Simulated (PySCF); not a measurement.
# C₃H₆N₂Si: core binding energies at several levels of theory, part 2 of 4

PySCF 2.14.0. Atoms count from 0. Earlier steps stand in the parts before.

### 4 Core holes by ΔSCF: PBE0, X2C

What the job is given:

```
{"job": {"kind": "xps", "xc": "PBE0"}, "charge": 0, "multiplicity": 1}
N     -3.143492     1.747698     0.111023
C     -2.362419     0.919203     0.315959
C     -1.369392    -0.123276     0.531377
C     -0.707666    -0.576700    -0.763592
N      0.508196    -0.845293    -0.932698
Si     1.926531    -0.792786     0.087522
H     -0.619015     0.219748     1.260175
H     -1.879211    -0.995860     0.978519
H     -1.414433    -0.693500    -1.609019
H      2.932502     0.057015    -0.607139
H      1.709288    -0.249572     1.471805
H      2.425312    -2.192393     0.199311
```

Level: delta-SCF UKS PBE0, pcX-2 on the ionised atom, pcseg-1 elsewhere, spin-free X2C.

What it wrote:

```text
ground state, core basis on atom 0 (N), 149 functions
  cycle   1  E = -517.04420789  |g| = 5.54e-01
  cycle   2  E = -516.75544103  |g| = 1.27e+00
  cycle   3  E = -517.11823319  |g| = 8.03e-02
  cycle   4  E = -517.11903511  |g| = 6.00e-02
  cycle   5  E = -517.11973263  |g| = 2.14e-02
  cycle   6  E = -517.11984062  |g| = 2.12e-03
  cycle   7  E = -517.11984143  |g| = 9.59e-04
  cycle   8  E = -517.11984206  |g| = 2.07e-04
  E(ground) = -517.12000000 Eh
hole in N 1s of atom 0
  cycle   1  E = -501.54437777  |g| = 1.85e+00
  cycle   2  E = -497.16310416  |g| = 2.79e+00
  cycle   3  E = -501.49815418  |g| = 1.13e+00
  cycle   4  E = -502.05441469  |g| = 6.59e-01
  cycle   5  E = -502.21802795  |g| = 2.24e-01
  cycle   6  E = -502.23621879  |g| = 8.70e-02
  cycle   7  E = -502.24010208  |g| = 1.89e-02
  cycle   8  E = -502.24030697  |g| = 1.14e-02
  cycle   9  E = -502.24037618  |g| = 4.34e-03
  cycle  10  E = -502.24039693  |g| = 1.86e-03
  cycle  11  E = -502.24040525  |g| = 1.12e-03
  cycle  12  E = -502.24040819  |g| = 4.39e-04
  E(ion) = -502.24058945 Eh   <S^2> = 0.7853   hole on atom = 1.000   binding energy = 404.889 eV
ground state, core basis on atom 1 (C), 149 functions
  cycle   1  E = -517.11269605  |g| = 6.98e-02
  cycle   2  E = -517.11114033  |g| = 9.40e-02
  cycle   3  E = -517.11273348  |g| = 3.72e-02
  cycle   4  E = -517.11302692  |g| = 4.05e-03
  cycle   5  E = -517.11303192  |g| = 7.33e-04
  cycle   6  E = -517.11303200  |g| = 1.11e-04
  E(ground) = -517.11321543 Eh
hole in C 1s of atom 1
  cycle   1  E = -505.83835343  |g| = 1.51e+00
  cycle   2  E = -500.50965679  |g| = 2.74e+00
  cycle   3  E = -503.72206133  |g| = 2.00e+00
  cycle   4  E = -506.21311193  |g| = 5.37e-01
  cycle   5  E = -506.26323124  |g| = 4.98e-01
  cycle   6  E = -506.36918190  |g| = 1.04e-01
  cycle   7  E = -506.37369254  |g| = 3.66e-02
  cycle   8  E = -506.37435505  |g| = 7.37e-03
  cycle   9  E = -506.37444481  |g| = 5.12e-03
  cycle  10  E = -506.37450376  |g| = 3.88e-03
  cycle  11  E = -506.37453867  |g| = 1.60e-03
  cycle  12  E = -506.37454866  |g| = 5.24e-04
  cycle  13  E = -506.37454958  |g| = 1.81e-04
  E(ion) = -506.37476562 Eh   <S^2> = 0.7954   hole on atom = 1.000   binding energy = 292.208 eV
ground state, core basis on atom 2 (C), 149 functions
  cycle   1  E = -517.10806211  |g| = 5.92e-02
  cycle   2  E = -517.10803748  |g| = 2.01e-02
  cycle   3  E = -517.10800640  |g| = 2.35e-02
  cycle   4  E = -517.10812200  |g| = 5.60e-03
  cycle   5  E = -517.10812955  |g| = 7.43e-04
  cycle   6  E = -517.10812936  |g| = 2.46e-04
  E(ground) = -517.10828681 Eh
hole in C 1s of atom 2
  cycle   1  E = -505.81337961  |g| = 1.52e+00
  cycle   2  E = -504.90284323  |g| = 1.99e+00
  cycle   3  E = -506.12017840  |g| = 7.49e-01
  cycle   4  E = -506.28483802  |g| = 4.40e-01
  cycle   5  E = -506.36541130  |g| = 7.82e-02
  cycle   6  E = -506.36693534  |g| = 5.16e-02
  cycle   7  E = -506.36808948  |g| = 6.17e-03
  cycle   8  E = -506.36811188  |g| = 1.73e-03
  cycle   9  E = -506.36811628  |g| = 7.21e-04
  cycle  10  E = -506.36811640  |g| = 4.43e-04
  E(ion) = -506.36827434 Eh   <S^2> = 0.7627   hole on atom = 1.000   binding energy = 292.251 eV
ground state, core basis on atom 3 (C), 149 functions
  cycle   1  E = -517.11070561  |g| = 6.09e-02
  cycle   2  E = -517.11063794  |g| = 2.77e-02
  cycle   3  E = -517.11063486  |g| = 2.82e-02
  cycle   4  E = -517.11080052  |g| = 7.31e-03
  cycle   5  E = -517.11081128  |g| = 1.14e-03
  cycle   6  E = -517.11081192  |g| = 2.79e-04
  E(ground) = -517.11080765 Eh
hole in C 1s of atom 3
  cycle   1  E = -505.79627186  |g| = 1.51e+00
  cycle   2  E = -504.33172503  |g| = 2.12e+00
  cycle   3  E = -506.22235765  |g| = 4.97e-01
  cycle   4  E = -506.29409377  |g| = 3.90e-01
  cycle   5  E = -506.35107082  |g| = 1.69e-01
  cycle   6  E = -506.36272628  |g| = 5.33e-02
  cycle   7  E = -506.36391577  |g| = 1.07e-02
  cycle   8  E = -506.36404693  |g| = 5.52e-03
  cycle   9  E = -506.36411339  |g| = 3.42e-03
  cycle  10  E = -506.36416717  |g| = 1.94e-03
  cycle  11  E = -506.36417920  |g| = 4.81e-04
  E(ion) = -506.36417334 Eh   <S^2> = 0.7985   hole on atom = 1.000   binding energy = 292.431 eV
ground state, core basis on atom 4 (N), 149 functions
  cycle   1  E = -517.12162619  |g| = 7.70e-02
  cycle   2  E = -517.12107676  |g| = 5.90e-02
  cycle   3  E = -517.12133965  |g| = 4.80e-02
  cycle   4  E = -517.12182891  |g| = 5.95e-03
  cycle   5  E = -517.12183683  |g| = 1.35e-03
  cycle   6  E = -517.12183743  |g| = 2.06e-04
  E(ground) = -517.12170401 Eh
hole in N 1s of atom 4
  cycle   1  E = -501.54900606  |g| = 1.87e+00
  cycle   2  E = -500.13245443  |g| = 2.31e+00
  cycle   3  E = -502.04289626  |g| = 6.41e-01
  cycle   4  E = -502.15381127  |g| = 5.02e-01
  cycle   5  E = -502.24233443  |g| = 2.32e-01
  cycle   6  E = -502.26588516  |g| = 5.49e-02
  cycle   7  E = -502.26707513  |g| = 8.65e-03
  cycle   8  E = -502.26713146  |g| = 3.20e-03
  cycle   9  E = -502.26714478  |g| = 1.35e-03
  cycle  10  E = -502.26714942  |g| = 5.47e-04
  cycle  11  E = -502.26715014  |g| = 2.55e-04
  E(ion) = -502.26695929 Eh   <S^2> = 0.7704   hole on atom = 1.000   binding energy = 404.218 eV
ground state, core basis on atom 5 (Si), 160 functions
  cycle   1  E = -517.17592624  |g| = 2.10e-01
  cycle   2  E = -517.17572596  |g| = 5.30e-02
  cycle   3  E = -517.17510063  |g| = 7.26e-02
  cycle   4  E = -517.17620982  |g| = 1.31e-02
  cycle   5  E = -517.17624440  |g| = 3.46e-03
  cycle   6  E = -517.17624662  |g| = 1.03e-03
  cycle   7  E = -517.17624618  |g| = 1.10e-04
  E(ground) = -517.17619566 Eh
hole in Si 1s of atom 5
  cycle   1  E = -448.29625574  |g| = 4.38e+00
  cycle   2  E = -448.72268194  |g| = 1.88e+00
  cycle   3  E = -449.20059313  |g| = 5.64e-01
  cycle   4  E = -449.33871723  |g| = 2.38e-01
  cycle   5  E = -449.36801371  |g| = 7.07e-02
  cycle   6  E = -449.36997034  |g| = 2.72e-02
  cycle   7  E = -449.37027128  |g| = 8.00e-03
  cycle   8  E = -449.37029623  |g| = 4.24e-03
  cycle   9  E = -449.37030314  |g| = 7.88e-04
  cycle  10  E = -449.37030388  |g| = 1.81e-04
  E(ion) = -449.37024502 Eh   <S^2> = 0.7519   hole on atom = 1.000   binding energy = 1845.094 eV
hole in Si 2p of atom 5
  cycle   1  E = -512.90746244  |g| = 1.22e+00
  cycle   2  E = -512.94947892  |g| = 9.15e-01
  cycle   3  E = -513.20791236  |g| = 2.08e-01
  cycle   4  E = -513.22952256  |g| = 7.68e-02
  cycle   5  E = -513.23211165  |g| = 3.04e-02
  cycle   6  E = -513.23247083  |g| = 1.11e-02
  cycle   7  E = -513.23253161  |g| = 1.23e-03
  cycle   8  E = -513.23253170  |g| = 7.98e-04
  cycle   9  E = -513.23253147  |g| = 6.40e-04
  cycle  10  E = -513.23253310  |g| = 1.47e-04
  E(ion) = -513.23245898 Eh   <S^2> = 0.7528   hole on atom = 1.002   binding energy = 107.315 eV
  2p3/2 = 107.088 eV   2p1/2 = 107.704 eV
```

Run time: 60 s. Hardware: 1 thread of Arm Neoverse V1, shared host; peak memory 0.67 GiB.

Binding energies by hole, beside the orbital energy of the ground state; the difference holds orbital relaxation and, for a density functional, its self-interaction error:

```csv
hole,stands for,environment,ΔSCF (eV; 2p as the shell's mean),−ε (eV),⟨S²⟩
N1s on N0,N0,nitrile nitrogen,404.89,391.9,0.785
C1s on C1,C1,nitrile carbon,292.21,279.8,0.795
C1s on C2,C2,sp3 CH2 α to a nitrile,292.25,280.4,0.763
C1s on C3,C3,C=N carbon,292.43,280.9,0.798
N1s on N4,N4,imine nitrogen,404.22,391.9,0.770
Si1s on Si5,Si5,"silicon bonded to N, 3 H",1845.09,1807.3,0.752
Si2p on Si5,Si5,"silicon bonded to N, 3 H",107.29,100.2,0.753
```

With the spin-orbit splitting: Si5 2p3/2 107.09, 2p1/2 107.70 eV. The table gives each 2p level as the mean over the whole 2p shell (two parts 2p3/2, one part 2p1/2), which differs a little from the single hole in the log.

### 5 Core holes by ΔSCF: PBE, X2C

Settings changed since step 4:

```diff
@@ -1,2 +1,2 @@
-{"job": {"kind": "xps", "xc": "PBE0"}, "charge": 0, "multiplicity": 1}
+{"job": {"kind": "xps", "xc": "PBE"}, "charge": 0, "multiplicity": 1}
 N     -3.143492     1.747698     0.111023
```

Level: delta-SCF UKS PBE, pcX-2 on the ionised atom, pcseg-1 elsewhere, spin-free X2C.

What it wrote:

```text
ground state, core basis on atom 0 (N), 149 functions
  cycle   1  E = -517.00689517  |g| = 5.82e-01
  cycle   2  E = -516.43742064  |g| = 1.65e+00
  cycle   3  E = -517.07471156  |g| = 2.34e-01
  cycle   4  E = -517.08663798  |g| = 8.91e-02
  cycle   5  E = -517.08777349  |g| = 5.78e-02
  cycle   6  E = -517.08852418  |g| = 9.45e-03
  cycle   7  E = -517.08854891  |g| = 3.48e-03
  cycle   8  E = -517.08855191  |g| = 6.83e-04
  cycle   9  E = -517.08855083  |g| = 2.17e-04
  E(ground) = -517.08871662 Eh
hole in N 1s of atom 0
  cycle   1  E = -501.53110281  |g| = 1.86e+00
  cycle   2  E = -496.24895325  |g| = 3.00e+00
  cycle   3  E = -500.15538741  |g| = 1.65e+00
  cycle   4  E = -502.13205829  |g| = 4.10e-01
  cycle   5  E = -501.94606530  |g| = 5.92e-01
  cycle   6  E = -502.21899124  |g| = 1.45e-01
  cycle   7  E = -502.22430371  |g| = 1.19e-01
  cycle   8  E = -502.22990474  |g| = 2.99e-02
  cycle   9  E = -502.23044383  |g| = 1.23e-02
  cycle  10  E = -502.23050779  |g| = 3.75e-03
  cycle  11  E = -502.23051450  |g| = 1.08e-03
  cycle  12  E = -502.23051537  |g| = 4.69e-04
  E(ion) = -502.23070133 Eh   <S^2> = 0.7762   hole on atom = 1.000   binding energy = 404.307 eV
ground state, core basis on atom 1 (C), 149 functions
  cycle   1  E = -517.08090473  |g| = 8.64e-02
  cycle   2  E = -517.07537913  |g| = 1.67e-01
  cycle   3  E = -517.08053436  |g| = 6.28e-02
  cycle   4  E = -517.08137466  |g| = 1.16e-02
  cycle   5  E = -517.08140350  |g| = 3.55e-03
  cycle   6  E = -517.08140710  |g| = 4.16e-04
  E(ground) = -517.08160852 Eh
hole in C 1s of atom 1
  cycle   1  E = -505.82476871  |g| = 1.52e+00
  cycle   2  E = -499.25591958  |g| = 3.14e+00
  cycle   3  E = -501.84217160  |g| = 1.98e+00
  cycle   4  E = -505.31143942  |g| = 1.39e+00
  cycle   5  E = -506.27268192  |g| = 4.17e-01
  cycle   6  E = -506.21749078  |g| = 5.46e-01
  cycle   7  E = -506.35424963  |g| = 1.57e-01
  cycle   8  E = -506.36368393  |g| = 9.91e-02
  cycle   9  E = -506.36761589  |g| = 2.95e-02
  cycle  10  E = -506.36822912  |g| = 1.41e-02
  cycle  11  E = -506.36831772  |g| = 4.68e-03
  cycle  12  E = -506.36833086  |g| = 1.57e-03
  cycle  13  E = -506.36833342  |g| = 1.46e-03
  cycle  14  E = -506.36833483  |g| = 1.04e-03
  cycle  15  E = -506.36833568  |g| = 1.48e-04
  E(ion) = -506.36857434 Eh   <S^2> = 0.7783   hole on atom = 1.000   binding energy = 291.517 eV
ground state, core basis on atom 2 (C), 149 functions
  cycle   1  E = -517.07630499  |g| = 7.33e-02
  cycle   2  E = -517.07613029  |g| = 3.29e-02
  cycle   3  E = -517.07568142  |g| = 5.48e-02
  cycle   4  E = -517.07634210  |g| = 1.36e-02
  cycle   5  E = -517.07638364  |g| = 9.85e-04
  cycle   6  E = -517.07638389  |g| = 8.44e-04
  cycle   7  E = -517.07638485  |g| = 1.42e-04
  E(ground) = -517.07656760 Eh
hole in C 1s of atom 2
  cycle   1  E = -505.79770277  |g| = 1.53e+00
  cycle   2  E = -502.83132109  |g| = 3.04e+00
  cycle   3  E = -505.69609642  |g| = 1.18e+00
  cycle   4  E = -506.06140730  |g| = 8.08e-01
  cycle   5  E = -506.33553973  |g| = 2.05e-01
  cycle   6  E = -506.34460957  |g| = 1.55e-01
  cycle   7  E = -506.35513236  |g| = 2.49e-02
  cycle   8  E = -506.35538936  |g| = 1.07e-02
  cycle   9  E = -506.35544678  |g| = 2.30e-03
  cycle  10  E = -506.35545061  |g| = 5.74e-04
  cycle  11  E = -506.35545025  |g| = 1.58e-04
  E(ion) = -506.35563662 Eh   <S^2> = 0.7605   hole on atom = 1.000   binding energy = 291.731 eV
ground state, core basis on atom 3 (C), 149 functions
  cycle   1  E = -517.07899647  |g| = 7.54e-02
  cycle   2  E = -517.07854619  |g| = 5.03e-02
  cycle   3  E = -517.07813492  |g| = 6.59e-02
  cycle   4  E = -517.07906989  |g| = 1.69e-02
  cycle   5  E = -517.07913875  |g| = 2.11e-03
  cycle   6  E = -517.07913858  |g| = 1.13e-03
  cycle   7  E = -517.07913967  |g| = 2.27e-04
  E(ground) = -517.07910882 Eh
hole in C 1s of atom 3
  cycle   1  E = -505.78280372  |g| = 1.53e+00
  cycle   2  E = -503.10349073  |g| = 2.62e+00
  cycle   3  E = -505.99845006  |g| = 8.07e-01
  cycle   4  E = -504.10716428  |g| = 1.70e+00
  cycle   5  E = -506.28753343  |g| = 3.18e-01
  cycle   6  E = -506.32984090  |g| = 2.06e-01
  cycle   7  E = -506.33539187  |g| = 1.85e-01
  cycle   8  E = -506.35221680  |g| = 3.01e-02
  cycle   9  E = -506.35260513  |g| = 1.00e-02
  cycle  10  E = -506.35265566  |g| = 1.70e-03
  cycle  11  E = -506.35265674  |g| = 8.09e-04
  cycle  12  E = -506.35265838  |g| = 3.10e-04
  E(ion) = -506.35262347 Eh   <S^2> = 0.7768   hole on atom = 1.000   binding energy = 291.883 eV
ground state, core basis on atom 4 (N), 149 functions
  cycle   1  E = -517.08979261  |g| = 9.60e-02
  cycle   2  E = -517.08747123  |g| = 1.08e-01
  cycle   3  E = -517.08829406  |g| = 9.00e-02
  cycle   4  E = -517.09005574  |g| = 1.52e-02
  cycle   5  E = -517.09010683  |g| = 3.08e-03
  cycle   6  E = -517.09010548  |g| = 4.02e-04
  E(ground) = -517.08993029 Eh
hole in N 1s of atom 4
  cycle   1  E = -501.52939002  |g| = 1.89e+00
  cycle   2  E = -498.17017402  |g| = 2.84e+00
  cycle   3  E = -500.95102380  |g| = 1.54e+00
  cycle   4  E = -502.05516361  |g| = 6.77e-01
  cycle   5  E = -502.13631939  |g| = 4.78e-01
  cycle   6  E = -502.23971595  |g| = 1.35e-01
  cycle   7  E = -502.24687147  |g| = 4.22e-02
  cycle   8  E = -502.24769879  |g| = 7.99e-03
  cycle   9  E = -502.24773345  |g| = 1.57e-03
  cycle  10  E = -502.24773564  |g| = 5.46e-04
  cycle  11  E = -502.24773468  |g| = 2.58e-04
  E(ion) = -502.24745779 Eh   <S^2> = 0.7650   hole on atom = 1.000   binding energy = 403.884 eV
ground state, core basis on atom 5 (Si), 160 functions
  cycle   1  E = -517.14525580  |g| = 2.69e-01
  cycle   2  E = -517.14457519  |g| = 7.78e-02
  cycle   3  E = -517.14101186  |g| = 1.44e-01
  cycle   4  E = -517.14539365  |g| = 3.42e-02
  cycle   5  E = -517.14563833  |g| = 1.01e-02
  cycle   6  E = -517.14566089  |g| = 4.17e-03
  cycle   7  E = -517.14566538  |g| = 5.68e-04
  cycle   8  E = -517.14566413  |g| = 1.14e-04
  E(ground) = -517.14559488 Eh
hole in Si 1s of atom 5
  cycle   1  E = -448.29905204  |g| = 4.42e+00
  cycle   2  E = -444.70386820  |g| = 3.20e+00
  cycle   3  E = -431.57516402  |g| = 3.92e+00
  cycle   4  E = -448.63146322  |g| = 1.21e+00
  cycle   5  E = -448.26785462  |g| = 1.51e+00
  cycle   6  E = -449.31212617  |g| = 3.77e-01
  cycle   7  E = -449.36817460  |g| = 1.55e-01
  cycle   8  E = -449.37766487  |g| = 1.02e-01
  cycle   9  E = -449.38209481  |g| = 3.98e-02
  cycle  10  E = -449.38276357  |g| = 1.66e-02
  cycle  11  E = -449.38290439  |g| = 2.00e-03
  cycle  12  E = -449.38290652  |g| = 8.00e-04
  cycle  13  E = -449.38290789  |g| = 3.42e-04
  E(ion) = -449.38282202 Eh   <S^2> = 0.7515   hole on atom = 1.000   binding energy = 1843.919 eV
hole in Si 2p of atom 5
  cycle   1  E = -512.88595821  |g| = 1.23e+00
  cycle   2  E = -510.28462587  |g| = 1.95e+00
  cycle   3  E = -511.16239029  |g| = 1.81e+00
  cycle   4  E = -513.08162382  |g| = 4.83e-01
  cycle   5  E = -513.09056751  |g| = 5.13e-01
  cycle   6  E = -513.19526552  |g| = 1.95e-01
  cycle   7  E = -513.21183340  |g| = 6.98e-02
  cycle   8  E = -513.21428433  |g| = 2.04e-02
  cycle   9  E = -513.21446819  |g| = 8.24e-03
  cycle  10  E = -513.21450109  |g| = 1.44e-03
  cycle  11  E = -513.21450117  |g| = 5.66e-04
  cycle  12  E = -513.21450141  |g| = 1.28e-04
  E(ion) = -513.21439855 Eh   <S^2> = 0.7518   hole on atom = 1.002   binding energy = 106.973 eV
  2p3/2 = 106.740 eV   2p1/2 = 107.364 eV
```

It took 32 s on 1 thread of Arm Neoverse V1, shared host; peak memory 0.6 GiB.

The holes in one table. −ε is the ground-state orbital energy:

```csv
hole,stands for,environment,ΔSCF (eV; 2p as the shell's mean),−ε (eV),⟨S²⟩
N1s on N0,N0,nitrile nitrogen,404.31,380.9,0.776
C1s on C1,C1,nitrile carbon,291.52,270.4,0.778
C1s on C2,C2,sp3 CH2 α to a nitrile,291.73,271.0,0.760
C1s on C3,C3,C=N carbon,291.88,271.5,0.777
N1s on N4,N4,imine nitrogen,403.88,381.0,0.765
Si1s on Si5,Si5,"silicon bonded to N, 3 H",1843.92,1784.1,0.751
Si2p on Si5,Si5,"silicon bonded to N, 3 H",106.95,94.6,0.752
```

With the spin-orbit splitting: Si5 2p3/2 106.74, 2p1/2 107.36 eV. The table gives each 2p level as the mean over the whole 2p shell (two parts 2p3/2, one part 2p1/2), which differs a little from the single hole in the log.

(Part 2 of 4 ends here.)
